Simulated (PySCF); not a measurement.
# C2H8FGaO: NMR shifts at several levels of theory, part 2 of 2

PySCF 2.14.0. Atoms count from 0. Earlier steps stand in the parts before.

### Step 9. Nuclear shieldings: KT2/pcSseg-1

Job settings and geometry (Å):

```
{"job": {"kind": "nmr", "xc": "KT2", "basis": "pcSseg-1", "pop": false}, "charge": 0, "multiplicity": 1}
C     -0.707085    -1.120482    -0.625577
O     -0.299040    -0.210287     0.384600
C     -0.966633     1.041142     0.314981
Ga     1.799071    -0.006697     0.521238
F      1.821066     0.772004    -1.089140
H     -1.785199    -1.323574    -0.527204
H     -0.483438    -0.712120    -1.624089
H     -0.141322    -2.047881    -0.475128
H     -2.054492     0.885139     0.387074
H     -0.622989     1.640024     1.167245
H     -0.712345     1.558121    -0.623872
H      2.232496    -1.513572     0.478560
H      1.910046     1.020049     1.701153
```

Method: GIAO KT2/pcSseg-1 NMR shielding, non-relativistic, gas phase.

Standard output:

```text
coarse grid: 48032 points
cycle   1  E = -2192.4329511129  dE = -2.987e-01  |g| = 1.129e+00  |ddm| = 3.007e+00
cycle   2  E = -2191.2542400783  dE =  1.179e+00  |g| = 2.811e+00  |ddm| = 3.133e+00
cycle   3  E = -2192.5722976043  dE = -1.318e+00  |g| = 4.592e-01  |ddm| = 2.758e+00
cycle   4  E = -2192.6023789374  dE = -3.008e-02  |g| = 2.173e-01  |ddm| = 4.603e-01
cycle   5  E = -2192.6086688688  dE = -6.290e-03  |g| = 7.622e-02  |ddm| = 1.500e-01
cycle   6  E = -2192.6096310857  dE = -9.622e-04  |g| = 2.269e-02  |ddm| = 5.002e-02
cycle   7  E = -2192.6097135837  dE = -8.250e-05  |g| = 4.845e-03  |ddm| = 1.586e-02
cycle   8  E = -2192.6097174908  dE = -3.907e-06  |g| = 9.390e-04  |ddm| = 3.869e-03
final grid: 101496 points
cycle   9  E = -2192.6096883177  dE =  1.477e-07  |g| = 1.511e-03  |ddm| = 2.487e-03
cycle  10  E = -2192.6096872246  dE =  1.093e-06  |g| = 2.829e-03  |ddm| = 3.358e-03
cycle  11  E = -2192.6096888079  dE = -1.583e-06  |g| = 4.588e-04  |ddm| = 2.234e-03
cycle  12  E = -2192.6096888475  dE = -3.954e-08  |g| = 3.178e-05  |ddm| = 3.107e-04
cycle  13  E = -2192.6096888477  dE = -2.101e-10  |g| = 5.438e-06  |ddm| = 3.174e-05
converged SCF energy = -2192.6096888477

GIAO shielding tensors (ppm)
atom      isotropic    diamagn.    paramagn.     s11        s22        s33       span
  0 C      119.613     248.486    -128.873     85.957     92.836    180.046     94.089
  1 O      306.952     398.696     -91.744    289.555    290.562    340.739     51.184
  2 C      119.922     248.562    -128.640     86.954     92.897    179.915     92.961
  3 Ga    1447.680    2643.897   -1196.217   1291.062   1351.191   1700.788    409.726
  4 F      349.631     479.119    -129.488    235.329    346.284    467.279    231.950
  5 H       28.041      29.682      -1.641     24.501     25.460     34.163      9.661
  6 H       27.386      30.535      -3.149     23.006     26.368     32.784      9.779
  7 H       27.226      30.127      -2.901     22.924     25.443     33.313     10.389
  8 H       28.093      29.735      -1.642     24.595     25.517     34.168      9.572
  9 H       27.268      30.118      -2.850     23.026     25.355     33.424     10.398
 10 H       27.274      30.534      -3.261     22.726     26.540     32.556      9.830
 11 H       26.239      28.903      -2.664     19.902     21.897     36.918     17.016
 12 H       26.244      28.889      -2.645     19.931     21.824     36.976     17.045
```

It took 19 s on 1 thread of Arm Neoverse V2, shared host; peak memory 0.95 GiB.

This run: δ C0 63.5, O1 23.7, Ga3 266, F4 -211.1, H11 4.94, H5 3.63 ppm (means over like atoms).

### Step 10. NMR shieldings: KT3/pcSseg-1

The job, as its differences from that of step 9:

```diff
@@ -1,2 +1,2 @@
-{"job": {"kind": "nmr", "xc": "KT2", "basis": "pcSseg-1", "pop": false}, "charge": 0, "multiplicity": 1}
+{"job": {"kind": "nmr", "xc": "KT3", "basis": "pcSseg-1", "pop": false}, "charge": 0, "multiplicity": 1}
 C     -0.707085    -1.120482    -0.625577
```

Level: GIAO KT3/pcSseg-1 NMR shielding, non-relativistic, gas phase.

Standard output:

```text
coarse grid: 48032 points
cycle   1  E = -2191.6224699722  dE = -3.257e-01  |g| = 1.112e+00  |ddm| = 3.032e+00
cycle   2  E = -2190.4884245978  dE =  1.134e+00  |g| = 2.746e+00  |ddm| = 3.317e+00
cycle   3  E = -2191.7680521955  dE = -1.280e+00  |g| = 4.166e-01  |ddm| = 2.917e+00
cycle   4  E = -2191.7924235453  dE = -2.437e-02  |g| = 2.232e-01  |ddm| = 4.563e-01
cycle   5  E = -2191.7994829606  dE = -7.059e-03  |g| = 6.754e-02  |ddm| = 1.525e-01
cycle   6  E = -2191.8002567331  dE = -7.738e-04  |g| = 2.150e-02  |ddm| = 4.661e-02
cycle   7  E = -2191.8003266583  dE = -6.993e-05  |g| = 4.353e-03  |ddm| = 1.435e-02
cycle   8  E = -2191.8003297868  dE = -3.128e-06  |g| = 9.078e-04  |ddm| = 3.564e-03
final grid: 101496 points
cycle   9  E = -2191.8003478177  dE =  1.488e-07  |g| = 1.503e-03  |ddm| = 2.713e-03
cycle  10  E = -2191.8003468455  dE =  9.722e-07  |g| = 2.682e-03  |ddm| = 3.407e-03
cycle  11  E = -2191.8003483214  dE = -1.476e-06  |g| = 4.282e-04  |ddm| = 2.210e-03
cycle  12  E = -2191.8003483557  dE = -3.425e-08  |g| = 3.033e-05  |ddm| = 2.927e-04
cycle  13  E = -2191.8003483558  dE = -1.928e-10  |g| = 4.269e-06  |ddm| = 3.086e-05
converged SCF energy = -2191.8003483558

GIAO shielding tensors (ppm)
atom      isotropic    diamagn.    paramagn.     s11        s22        s33       span
  0 C      120.575     247.411    -126.836     88.786     94.320    178.619     89.832
  1 O      303.902     399.220     -95.319    285.696    290.810    335.199     49.504
  2 C      120.842     247.487    -126.645     89.715     94.301    178.510     88.795
  3 Ga    1486.242    2643.533   -1157.291   1322.128   1399.618   1736.980    414.851
  4 F      360.377     479.552    -119.175    254.777    365.078    461.277    206.500
  5 H       28.236      29.765      -1.529     24.712     25.688     34.309      9.596
  6 H       27.585      30.635      -3.050     23.280     26.566     32.910      9.630
  7 H       27.441      30.237      -2.797     23.166     25.718     33.438     10.272
  8 H       28.285      29.820      -1.535     24.800     25.743     34.312      9.511
  9 H       27.482      30.233      -2.750     23.273     25.630     33.545     10.272
 10 H       27.472      30.629      -3.157     22.998     26.740     32.679      9.682
 11 H       26.734      29.234      -2.500     20.425     22.388     37.389     16.964
 12 H       26.738      29.220      -2.481     20.454     22.315     37.445     16.991
```

Run time: 19 s. Hardware: 1 thread of Arm Neoverse V2, shared host; peak memory 0.77 GiB.

This run: δ C0 61.6, O1 25.1, Ga3 216, F4 -210.9, H11 4.58, H5 3.57 ppm (means over like atoms).

### Step 11. NMR shieldings: B97-D/pcSseg-1

The job, as its differences from that of step 10:

```diff
@@ -1,2 +1,2 @@
-{"job": {"kind": "nmr", "xc": "KT3", "basis": "pcSseg-1", "pop": false}, "charge": 0, "multiplicity": 1}
+{"job": {"kind": "nmr", "xc": "B97-D", "basis": "pcSseg-1", "pop": false}, "charge": 0, "multiplicity": 1}
 C     -0.707085    -1.120482    -0.625577
```

Level: GIAO B97-D/pcSseg-1 NMR shielding, non-relativistic, gas phase.

Standard output:

```text
coarse grid: 48032 points
cycle   1  E = -2181.3817886086  dE = -3.427e-01  |g| = 1.216e+00  |ddm| = 3.059e+00
cycle   2  E = -2180.4511669987  dE =  9.306e-01  |g| = 2.658e+00  |ddm| = 2.825e+00
cycle   3  E = -2181.5226293604  dE = -1.071e+00  |g| = 4.813e-01  |ddm| = 2.442e+00
cycle   4  E = -2181.5567491359  dE = -3.412e-02  |g| = 1.696e-01  |ddm| = 4.196e-01
cycle   5  E = -2181.5597745652  dE = -3.025e-03  |g| = 7.166e-02  |ddm| = 1.228e-01
cycle   6  E = -2181.5606249869  dE = -8.504e-04  |g| = 2.240e-02  |ddm| = 4.874e-02
cycle   7  E = -2181.5607030681  dE = -7.808e-05  |g| = 4.062e-03  |ddm| = 1.517e-02
cycle   8  E = -2181.5607058067  dE = -2.739e-06  |g| = 7.489e-04  |ddm| = 3.185e-03
final grid: 101496 points
cycle   9  E = -2181.5607270852  dE =  2.920e-08  |g| = 1.370e-03  |ddm| = 2.483e-03
cycle  10  E = -2181.5607261328  dE =  9.524e-07  |g| = 2.695e-03  |ddm| = 3.049e-03
cycle  11  E = -2181.5607274598  dE = -1.327e-06  |g| = 3.426e-04  |ddm| = 2.016e-03
cycle  12  E = -2181.5607274823  dE = -2.249e-08  |g| = 3.710e-05  |ddm| = 2.338e-04
cycle  13  E = -2181.5607274826  dE = -2.638e-10  |g| = 5.990e-06  |ddm| = 3.224e-05
converged SCF energy = -2181.5607274826

GIAO shielding tensors (ppm)
atom      isotropic    diamagn.    paramagn.     s11        s22        s33       span
  0 C      115.838     247.128    -131.290     83.376     88.967    175.171     91.795
  1 O      305.262     399.455     -94.194    286.378    290.817    338.589     52.211
  2 C      116.111     247.207    -131.096     84.326     88.945    175.062     90.736
  3 Ga    1436.224    2641.333   -1205.109   1271.272   1342.676   1694.725    423.453
  4 F      359.934     478.663    -118.729    256.966    363.072    459.765    202.800
  5 H       28.255      29.752      -1.497     24.714     25.735     34.316      9.601
  6 H       27.610      30.618      -3.009     23.308     26.563     32.958      9.651
  7 H       27.467      30.207      -2.740     23.222     25.738     33.442     10.220
  8 H       28.304      29.808      -1.504     24.803     25.790     34.320      9.517
  9 H       27.510      30.201      -2.691     23.331     25.650     33.549     10.219
 10 H       27.496      30.611      -3.115     23.027     26.735     32.725      9.698
 11 H       26.570      29.126      -2.556     20.237     22.223     37.249     17.012
 12 H       26.573      29.109      -2.536     20.265     22.149     37.306     17.041
```

It took 19 s on 1 thread of Arm Neoverse V2, shared host; peak memory 0.77 GiB.

In short: δ C0 63.2, O1 25.1, Ga3 235, F4 -205.2, H11 4.84, H5 3.64 ppm (means over like atoms).

### Step 12. NMR shieldings: B3LYP/pcSseg-1

The job, as its differences from that of step 11:

```diff
@@ -1,2 +1,2 @@
-{"job": {"kind": "nmr", "xc": "B97-D", "basis": "pcSseg-1", "pop": false}, "charge": 0, "multiplicity": 1}
+{"job": {"kind": "nmr", "xc": "B3LYP", "basis": "pcSseg-1", "pop": false}, "charge": 0, "multiplicity": 1}
 C     -0.707085    -1.120482    -0.625577
```

Method: GIAO B3LYP/pcSseg-1 NMR shielding, non-relativistic, gas phase.

Standard output:

```text
coarse grid: 48032 points
cycle   1  E = -2180.6499782605  dE = -3.456e-01  |g| = 1.267e+00  |ddm| = 3.021e+00
cycle   2  E = -2180.2739613459  dE =  3.760e-01  |g| = 2.028e+00  |ddm| = 1.937e+00
cycle   3  E = -2180.8037276234  dE = -5.298e-01  |g| = 3.146e-01  |ddm| = 1.501e+00
cycle   4  E = -2180.8172475091  dE = -1.352e-02  |g| = 8.963e-02  |ddm| = 2.244e-01
cycle   5  E = -2180.8180429835  dE = -7.955e-04  |g| = 2.271e-02  |ddm| = 5.236e-02
cycle   6  E = -2180.8181207621  dE = -7.778e-05  |g| = 9.069e-03  |ddm| = 1.583e-02
cycle   7  E = -2180.8181329213  dE = -1.216e-05  |g| = 9.210e-04  |ddm| = 5.460e-03
cycle   8  E = -2180.8181330714  dE = -1.501e-07  |g| = 1.701e-04  |ddm| = 8.708e-04
final grid: 101496 points
cycle   9  E = -2180.8181112683  dE = -6.930e-08  |g| = 2.004e-04  |ddm| = 1.038e-03
cycle  10  E = -2180.8181112633  dE =  4.996e-09  |g| = 2.616e-04  |ddm| = 3.496e-04
cycle  11  E = -2180.8181112775  dE = -1.422e-08  |g| = 4.607e-05  |ddm| = 1.982e-04
cycle  12  E = -2180.8181112778  dE = -3.129e-10  |g| = 9.844e-06  |ddm| = 3.013e-05
converged SCF energy = -2180.8181112778

GIAO shielding tensors (ppm)
atom      isotropic    diamagn.    paramagn.     s11        s22        s33       span
  0 C      115.778     246.459    -130.681     82.802     88.841    175.691     92.889
  1 O      314.334     399.860     -85.526    295.705    300.410    346.886     51.181
  2 C      116.039     246.542    -130.503     83.725     88.787    175.604     91.879
  3 Ga    1458.659    2638.959   -1180.301   1292.480   1355.309   1728.187    435.707
  4 F      375.620     478.908    -103.289    278.314    373.723    474.822    196.509
  5 H       28.246      29.662      -1.415     24.601     25.717     34.421      9.821
  6 H       27.638      30.439      -2.801     23.344     26.572     32.999      9.655
  7 H       27.470      30.079      -2.610     23.128     25.777     33.504     10.376
  8 H       28.293      29.717      -1.423     24.680     25.775     34.425      9.745
  9 H       27.509      30.075      -2.566     23.234     25.683     33.609     10.375
 10 H       27.528      30.430      -2.903     23.062     26.755     32.765      9.703
 11 H       26.702      29.074      -2.372     20.350     22.319     37.438     17.088
 12 H       26.705      29.058      -2.352     20.378     22.244     37.495     17.117
```

Run time: 14 s. Hardware: 1 thread of Arm Neoverse V2, shared host; peak memory 0.82 GiB.

In short: δ C0 63.3, O1 19.7, Ga3 232, F4 -203.7, H11 4.68, H5 3.60 ppm (means over like atoms).

### Step 13. Side by side: NMR shifts

Shifts (ppm), means over like atoms, with basis size and wall time:

| run | C0 | H11 | H5 | O1 | Ga3 | F4 | functions | time |
| --- | --- | --- | --- | --- | --- | --- | --- | --- |
| HF/pcSseg-1 | 56.7 | 3.97 | 3.52 | -20.6 | 151 | -187.1 | 149 | 9.5 s |
| LDA/pcSseg-1 | 66.6 | 5.36 | 3.69 | 29.6 | 325 | -206.2 | 149 | 15 s |
| PBE/pcSseg-1 | 64.3 | 4.97 | 3.62 | 28.3 | 265 | -208.1 | 149 | 19 s |
| BLYP/pcSseg-1 | 64.8 | 4.93 | 3.63 | 33.1 | 253 | -205.9 | 149 | 19 s |
| BP86/pcSseg-1 | 64.7 | 5.02 | 3.64 | 25.9 | 266 | -207.9 | 149 | 24 s |
| OPBE/pcSseg-1 | 61.1 | 4.69 | 3.56 | 21.8 | 218 | -210.4 | 149 | 21 s |
| KT2/pcSseg-1 | 63.5 | 4.94 | 3.63 | 23.7 | 266 | -211.1 | 149 | 19 s |
| KT3/pcSseg-1 | 61.6 | 4.58 | 3.57 | 25.1 | 216 | -210.9 | 149 | 19 s |
| B97-D/pcSseg-1 | 63.2 | 4.84 | 3.64 | 25.1 | 235 | -205.2 | 149 | 19 s |
| B3LYP/pcSseg-1 | 63.3 | 4.68 | 3.60 | 19.7 | 232 | -203.7 | 149 | 14 s |

### Step 14. What came out

This closing draws on all 2 parts.

| quantity | value |
| --- | --- |
| rotational constants (main isotopes) | 4.68, 2.04, 2.00 GHz |
| 13C shifts against TMS (HF/pcSseg-1, means over atoms taken as alike) | 56.7 ppm |
| 1H shifts against TMS (HF/pcSseg-1, means over atoms taken as alike) | 3.97, 3.52 ppm |
| 17O shifts against H2O (HF/pcSseg-1) | -20.6 ppm |
| 71Ga shifts against GaH4- (HF/pcSseg-1) | 151 ppm |
| 19F shifts against CFCl3 (HF/pcSseg-1) | -187.1 ppm |
| range of the shift of Ga3 | 151 to 325 ppm |

Single values in the summary come from the first run of each kind that ended normally (HF/pcSseg-1), which need not be the best level. The optimisation took 15 steps and gained 0.172 eV; among the close pairs (by a distance rule), Ga3–F4 changed most, from 1.735 to 1.789 Å. At HF/pcSseg-1: Shielding is most anisotropic at Ga3 (span 443 ppm, paramagnetic term -949 ppm). In ppm, Ga3 moves most: its shift spreads over 174 ppm, from 151 (HF/pcSseg-1) to 325 (LDA/pcSseg-1). Spin-orbit coupling is left out, which matters for shieldings and couplings at and beside the heavy atoms.
